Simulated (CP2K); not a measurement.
# PM6 run of CsBr (SMILES [Br][Cs])

What is the energy change on altering one bond length of CsBr at PM6? 

The results are computed with CP2K 2026.2.

8 further runs of the same task are left out: 5 that didn't finish, 3 set aside as unsound or not needed.

## 1. The structure to begin with

CsBr has 2 atoms, charge 0, and is taken as a singlet. As SMILES, `[Br][Cs]`. The bond length is the measured one.

Bond lengths: Br1–Cs2 3.072 Å.

## 2. The energy at PM6

molecule.xyz

```xyz
2

Br     0.000000     0.000000     0.000000
Cs     0.000000     0.000000     3.072251
```

qs.inp

```
&FORCE_EVAL
    METHOD Quickstep
    &DFT
        CHARGE 0
        MULTIPLICITY 1
        ! Quickstep
        &QS
            METHOD PM6
            EPS_DEFAULT 1.0E-10
            &SE
                &COULOMB
                    CUTOFF [angstrom] 50
                    RC_RANGE [angstrom] 0
                &END
                &EXCHANGE
                    CUTOFF [angstrom] 50
                    RC_RANGE [angstrom] 0
                &END
            &END
        &END
        ! no periodic images
        &POISSON
            PERIODIC NONE
            POISSON_SOLVER ANALYTIC
        &END
        ! self-consistent field
        &SCF
            SCF_GUESS ATOMIC
            EPS_SCF 1.0E-07
            MAX_SCF 80
            ADDED_MOS 4
            &DIAGONALIZATION
                ALGORITHM STANDARD
            &END
            &MIXING
                METHOD DIRECT_P_MIXING
                ALPHA 0.4
            &END
        &END
        ! extra output
        &PRINT
            &MOMENTS
                PERIODIC F
                REFERENCE COM
                MAX_MOMENT 1
            &END
            &MO ON
                ENERGIES T
                OCCUPATION_NUMBERS T
                NDIGITS 6
                &EACH
                    QS_SCF 0
                &END
                ADD_LAST NUMERIC
            &END
            &HIRSHFELD OFF
            &END
        &END
    &END
    &SUBSYS
        ! vacuum box
        &CELL
            ABC [angstrom] 12 12 15.1
            PERIODIC NONE
        &END
        &TOPOLOGY
            COORD_FILE_NAME molecule.xyz
            COORD_FILE_FORMAT XYZ
            &CENTER_COORDINATES
            &END
        &END
    &END
&END
&GLOBAL
    PROJECT qs
    RUN_TYPE ENERGY
    PRINT_LEVEL MEDIUM
&END
```

Command:

```
$ OMP_NUM_THREADS=1 cp2k.psmp qs.inp > qs.out
```

Output:

```text
CP2K| version string:                                       CP2K version 2026.2
[...]
 GLOBAL| Method name                                                        CP2K
[...]
 GLOBAL| Run type                                                         ENERGY
[...]
                             - Atoms:                                          2
[...]
                             - Spherical basis functions:                     13
[...]
 Number of electrons:                                                          8
[...]
     1 P_Mix/Diag. 0.40E+00    0.0     0.28958911        -7.9640117511 -7.96E+00
[...]
    16 DIIS/Diag.  0.28E-08    0.0     2.4547E-09        -8.6384335728 -3.55E-15
  *** SCF run converged in    16 steps ***
  Core-core repulsion energy [eV]:                             29.11144137183086
  Core Hamiltonian energy [eV]:                              -385.88613845555955
  Two-electron integral energy [eV]:                          243.42193042969606
  Electronic energy [eV]:                                    -264.17517324071156
  Total energy [eV]:                                         -235.06373186888069
  Atomic reference energy [eV]:                               232.67998074051852
  Heat of formation [kcal/mol]:                               -54.97061127025073
[...]
 SE_DIPOLE| Moment [Debye]          0.00000000      -0.00000000     -10.98873815
 SE_DIPOLE| Derivative [a.u.]       0.00000000       0.00000000       0.00000000
 ENERGY| Total FORCE_EVAL ( QS ) energy [hartree]             -8.638433572802089
[...]
```

Wall time 0.28 s (1 thread of Arm Neoverse V1, shared host).

## 3. The distorted shape

molecule.xyz

```xyz
2

Br     0.000000     0.000000    -2.457849
Cs     0.000000     0.000000     3.072251
```

molecule.inp

```
&GLOBAL
    PROJECT_NAME molecule
    RUN_TYPE ENERGY
    PRINT_LEVEL MEDIUM
&END GLOBAL

&FORCE_EVAL
    METHOD QUICKSTEP
    &DFT
        ! Quickstep
        &QS
            METHOD PM6
            EPS_DEFAULT 1.0E-10
            &SE
                &COULOMB
                    CUTOFF [angstrom] 50
                    RC_RANGE [angstrom] 0
                &END COULOMB
                &EXCHANGE
                    CUTOFF [angstrom] 50
                    RC_RANGE [angstrom] 0
                &END EXCHANGE
            &END SE
        &END QS
        ! cluster boundary conditions
        &POISSON
            PERIODIC NONE
            POISSON_SOLVER ANALYTIC
        &END POISSON
        ! SCF settings
        &SCF
            SCF_GUESS ATOMIC
            EPS_SCF 1.0E-07
            MAX_SCF 80
            ADDED_MOS 4
            &DIAGONALIZATION
                ALGORITHM STANDARD
            &END DIAGONALIZATION
            &MIXING
                METHOD DIRECT_P_MIXING
                ALPHA 0.4
            &END MIXING
        &END SCF
        &PRINT
            &MOMENTS
                PERIODIC F
                REFERENCE COM
                MAX_MOMENT 1
            &END MOMENTS
            &MO ON
                ENERGIES T
                OCCUPATION_NUMBERS T
                NDIGITS 6
                &EACH
                    QS_SCF 0
                &END EACH
                ADD_LAST NUMERIC
            &END MO
            &HIRSHFELD OFF
            &END HIRSHFELD
        &END PRINT
    &END DFT
    ! structure
    &SUBSYS
        &CELL
            ABC 12 12 17.5
            PERIODIC NONE
        &END CELL
        &TOPOLOGY
            COORD_FILE_NAME molecule.xyz
            COORD_FILE_FORMAT XYZ
            &CENTER_COORDINATES
            &END CENTER_COORDINATES
        &END TOPOLOGY
    &END SUBSYS
&END FORCE_EVAL
```

Command:

```
$ OMP_NUM_THREADS=1 cp2k.psmp -i molecule.inp > molecule.out 2>&1
```

Output:

```text
CP2K| version string:                                       CP2K version 2026.2
[...]
 GLOBAL| Method name                                                        CP2K
[...]
 GLOBAL| Run type                                                         ENERGY
[...]
                             - Atoms:                                          2
[...]
                             - Spherical basis functions:                     13
[...]
 Number of electrons:                                                          8
[...]
     1 P_Mix/Diag. 0.40E+00    0.0     0.25000000        -8.0273291474 -8.03E+00
[...]
    16 DIIS/Diag.  0.58E-07    0.0     0.00000002        -8.5611920561 -6.93E-14
  *** SCF run converged in    16 steps ***
  Core-core repulsion energy [eV]:                             17.08154890878600
  Core Hamiltonian energy [eV]:                              -393.27409038876510
  Two-electron integral energy [eV]:                          286.46131634201532
  Electronic energy [eV]:                                    -250.04343221775747
  Total energy [eV]:                                         -232.96188330897147
  Atomic reference energy [eV]:                               232.67998074051852
  Heat of formation [kcal/mol]:                                -6.50082817880421
[...]
 SE_DIPOLE| Moment [Debye]         -0.00000000       0.00000000     -26.40210069
 SE_DIPOLE| Derivative [a.u.]       0.00000000       0.00000000       0.00000000
 ENERGY| Total FORCE_EVAL ( QS ) energy [hartree]             -8.561192056126972
[...]
```

Wall time 0.28 s (1 thread of Arm Neoverse V1, shared host).

## 4. Results

Level: PM6.

```
                                                           quantity           value
                                          first shape: total energy     -8.63843 Eh
                                         first shape: dipole moment         10.99 D
                                           first shape: HOMO energy        -8.34 eV
                                           first shape: LUMO energy        -0.05 eV
                                         first shape: HOMO–LUMO gap         8.28 eV
                                     first shape: heat of formation  -55.0 kcal/mol
                                      distorted shape: total energy     -8.56119 Eh
                                     distorted shape: dipole moment         26.40 D
                                       distorted shape: HOMO energy        -5.99 eV
                                       distorted shape: LUMO energy        -1.31 eV
                                     distorted shape: HOMO–LUMO gap         4.68 eV
                                 distorted shape: heat of formation   -6.5 kcal/mol
energy change with the Br1–Cs2 bond stretched from 3.072 to 5.530 Å        2.102 eV
```

**Reading.** With the Br1–Cs2 bond stretched from 3.072 to 5.530 Å the energy rises by 2.10 eV (203 kJ/mol). The first shape isn't relaxed at this level, so the change isn't measured from a minimum.
